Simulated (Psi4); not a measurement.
**HBr (hydrogen bromide): CCSD(T)/3-21G (sweep point 2)**

What is the vertical ionisation energy of HBr (hydrogen bromide) at CCSD(T)/3-21G (sweep point 2)? 

Program for the calculation: Psi4 1.11.

## 1. Starting point

The species is HBr (2 atoms), meant as a singlet with charge 0. SMILES: `Br`. The coordinates come from a PBE0-D4/def2-TZVP relaxation.

Bond lengths: Br1–H2 1.420 Å.

## 2. A single-point energy at CCSD(T)/3-21G (sweep point 2)

File input.dat:

```
memory 1600 MB

molecule geom {
  0 1
  Br    -0.603220     0.217960    -0.305050
  H      0.603220    -0.217960     0.305050
  symmetry c1
}

set {
  reference rhf
  puream true
  scf_type pk
  num_frozen_docc 9
}

result = energy("ccsd(t)/3-21G")
```

The run is started by

```
$ psi4 -i input.dat -o output.dat -n 1
```

output.dat:

```text
[...]
  Running in c1 symmetry.
[...]
  Nuclear repulsion =   13.038750007487819
[...]
  Multiplicity = 1
[...]
  Nalpha       = 18
  Nbeta        = 18
[...]
    Number of basis functions: 24
[...]
   @RHF iter   1: -2560.53118823666455   -1.54738e+00   1.60378e-02 DIIS/ADIIS
[...]
   @RHF iter   8: -2560.61544038432703   -4.54747e-13   1.43380e-09 DIIS
[...]
    Orbital Energies [Eh]
    ---------------------
    Doubly Occupied:
       1A   -486.780406     2A    -64.789326     3A    -57.977507
       4A    -57.975726     5A    -57.975726     6A     -9.784772
       7A     -7.367072     8A     -7.355757     9A     -7.355757
      10A     -3.096142    11A     -3.091253    12A     -3.091253
      13A     -3.079231    14A     -3.079231    15A     -1.024437
      16A     -0.565030    17A     -0.422153    18A     -0.422153
[...]
  @RHF Final Energy: -2560.61544038432703
   => Energetics <=
    Nuclear Repulsion Energy =             13.0387500074878186
    One-Electron Energy =               -3596.8425192827148749
    Two-Electron Energy =                1023.1883288908998111
    Total Energy =                      -2560.6154403843270302
[...]
 Multipole Moments:
 ------------------------------------------------------------------------------------
     Multipole            Electronic (a.u.)      Nuclear  (a.u.)        Total (a.u.)
 ------------------------------------------------------------------------------------
 L = 1.  Multiply by 2.5417464519 to convert [e a0] to [Debye]
 Dipole X            :          0.0000000            0.0000000            0.0000000
 Dipole Y            :          0.0000000           -0.0000000            0.0000000
 Dipole Z            :         -0.9465569            1.4657917            0.5192348
 Magnitude           :                                                    0.5192348
[...]
      * MP2 total energy                      = -2560.656882973950815
[...]
      * CCSD total energy                     = -2560.667006155731997
[...]
      * CCSD(T) total energy                  = -2560.667239576104294
[...]
```

It took 5.4 s on 1 thread of Intel Xeon at 2.70GHz, shared host; peak memory 0.19 GiB.

## 3. The doublet cation

File calc.in:

```
memory 1.6 GB

molecule {
  1 2
  Br    -0.603220     0.217960    -0.305050
  H      0.603220    -0.217960     0.305050
  symmetry c1
}

set globals {
  reference       uhf
  puream          true
  scf_type        pk
  num_frozen_docc 9
  maxiter         100
}

result, w = energy("ccsd(t)/3-21G", return_wfn=True)
```

The run is started by

```
$ psi4 -i calc.in -o calc.out -n 1
```

calc.out:

```text
[...]
  Running in c1 symmetry.
[...]
  Nuclear repulsion =   13.038750007487819
[...]
  Multiplicity = 2
[...]
  Nalpha       = 18
  Nbeta        = 17
[...]
    Number of basis functions: 24
[...]
   @UHF iter   1: -2560.19773462191552   -1.21393e+00   1.03961e-02 DIIS/ADIIS
[...]
   @UHF iter  10: -2560.22320872690261    4.54747e-13   5.24065e-09 DIIS
[...]
   @S^2 Observed:                7.530192674E-01
[...]
    Orbital Energies [Eh]
    ---------------------
    Alpha Occupied:
       1A   -487.194699     2A    -65.200981     3A    -58.394048
       4A    -58.387807     5A    -58.385808     6A    -10.196900
       7A     -7.784655     8A     -7.771284     9A     -7.759663
      10A     -3.508005    11A     -3.506928    12A     -3.494976
      13A     -3.489005    14A     -3.486763    15A     -1.430592
      16A     -0.914720    17A     -0.845818    18A     -0.787370
    Alpha Virtual:
      19A     -0.145598    20A      0.463354    21A      0.480466
      22A      0.504486    23A      0.505598    24A      0.816000
[...]
  @UHF Final Energy: -2560.22320872690261
   => Energetics <=
    Nuclear Repulsion Energy =             13.0387500074878186
    One-Electron Energy =               -3582.5581753153692262
    Two-Electron Energy =                1009.2962165809786939
    Total Energy =                      -2560.2232087269026124
  UHF NO Occupations:
  HONO-2 :   16  A 1.9999579
  HONO-1 :   17  A 1.9985598
[...]
 Multipole Moments:
 ------------------------------------------------------------------------------------
     Multipole            Electronic (a.u.)      Nuclear  (a.u.)        Total (a.u.)
 ------------------------------------------------------------------------------------
 L = 1.  Multiply by 2.5417464519 to convert [e a0] to [Debye]
 Dipole X            :          0.0000000            0.0000000            0.0000000
 Dipole Y            :          0.0000000           -0.0000000            0.0000000
 Dipole Z            :         -0.6494585            1.4657917            0.8163332
 Magnitude           :                                                    0.8163332
[...]
      * MP2 total energy                      = -2560.256510909287499
[...]
      * CCSD total energy                     = -2560.266170122015865
[...]
      * CCSD(T) total energy                     = -2560.266361747578685
[...]
```

Wall time 5.7 s (1 thread of Intel Xeon at 2.70GHz, shared host); peak memory 0.19 GiB.

## 4. Outcome

Level: CCSD(T)/3-21G (sweep point 2), 9 core orbitals frozen.

```
                                                                  quantity           value
                                                 singlet HBr: total energy  -2560.66724 Eh
                          singlet HBr: HOMO energy (Hartree–Fock orbitals)       -11.49 eV
                          singlet HBr: LUMO energy (Hartree–Fock orbitals)         4.21 eV
                        singlet HBr: HOMO–LUMO gap (Hartree–Fock orbitals)        15.70 eV
                  singlet HBr: correlation energy (9 core orbitals frozen)       -51.8 mEh
                                               singlet HBr: (T) correction       -0.23 mEh
                                                singlet HBr: T1 diagnostic           0.003
                                              doublet cation: total energy  -2560.26636 Eh
doublet cation: HOMO energy (Hartree–Fock orbitals) (highest over α and β)       -20.54 eV
 doublet cation: LUMO energy (Hartree–Fock orbitals) (lowest over α and β)        -9.91 eV
               doublet cation: correlation energy (9 core orbitals frozen)       -43.2 mEh
                                            doublet cation: (T) correction       -0.19 mEh
                         doublet cation: ⟨S²⟩ of the reference determinant           0.753
                                             doublet cation: T1 diagnostic           0.006
                        vertical ionisation energy (to the doublet cation)       10.908 eV
```

In words: The vertical ionisation energy comes to 10.91 eV (1053 kJ/mol). The triples (singlet HBr) make up 0.5 % of the correlation energy. The triples (doublet cation) make up 0.4 % of the correlation energy.
